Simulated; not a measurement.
Predict the output of the script below (the DFT code, driven from Python).

Script `ch6asbo_bde.py`:
```python
from dataclasses import dataclass

import dft as az


@dataclass
class Settings:
    basis: str = '6-31G*'
    xc: str = 'r2scan'
    dispersion: str = 'd4'


opts = Settings()


def total_energy(molecule, charge=0, unpaired=0):
    calc = (
        molecule.calculation()
        .basis(gaussian=opts.basis)
        .functional(opts.xc, dispersion=opts.dispersion)
    )
    if charge:
        calc = calc.charge(charge)
    if unpaired:
        calc = calc.spin('collinear', total=unpaired)
    return calc.run(threads=1, pin='off').report['free_energy_ev']

def without(molecule, index):
    rest = az.Crystal.molecule()
    for i, site in enumerate(molecule.cartesian_sites):
        if i != index:
            rest = rest.atom(site.symbol, site.position_ang)
    return rest

geometry_ang = [
    ('C', [-1.077, -0.4417, -0.8392]),
    ('O', [-0.4085, -1.1451, 0.1803]),
    ('B', [0.1259, -0.1709, 1.1458]),
    ('As', [2.0262, 0.5442, 0.9392]),
    ('H', [-1.4797, -1.1777, -1.5652]),
    ('H', [-0.3842, 0.2269, -1.4013]),
    ('H', [-1.9445, 0.1342, -0.4409]),
    ('H', [-0.5302, 0.1665, 2.0686]),
    ('H', [2.1679, -0.0562, -0.4978]),
    ('H', [1.5041, 1.92, 0.4106]),
]
molecule = az.Crystal.molecule()
for symbol, xyz in geometry_ang:
    molecule = molecule.atom(symbol, xyz)

whole = total_energy(molecule, 0)
hydrogen = total_energy(az.Crystal.molecule().atom('H', (0, 0, 0)), 0, 1)
print(f'E(molecule) = {whole:.5f} eV, E(H) = {hydrogen:.5f} eV')
for index in [6, 7, 9]:
    radical = total_energy(without(molecule, index), 0, 1)
    print(f'H{index}: homolysis {(radical + hydrogen - whole):.3f} eV')
```

`python ch6asbo_bde.py` gives:
```text
E(molecule) = -64688.60985 eV, E(H) = -13.55744 eV
H6: homolysis 4.492 eV
H7: homolysis 4.403 eV
H9: homolysis 3.261 eV
```

Total energies depend on the basis set; only differences at equal settings carry meaning. The geometry is a force-field or estimated start, not a minimum of this method, and the basis set is short of its limit. All parts are taken at fixed geometry, without zero-point energy. Finished in 22 s on 1 thread of AMD EPYC 9R14 (Zen 4), with other jobs on the host, peak memory 0.26 GiB.

(Lines on the test bed's own set-up are left out of the output.)
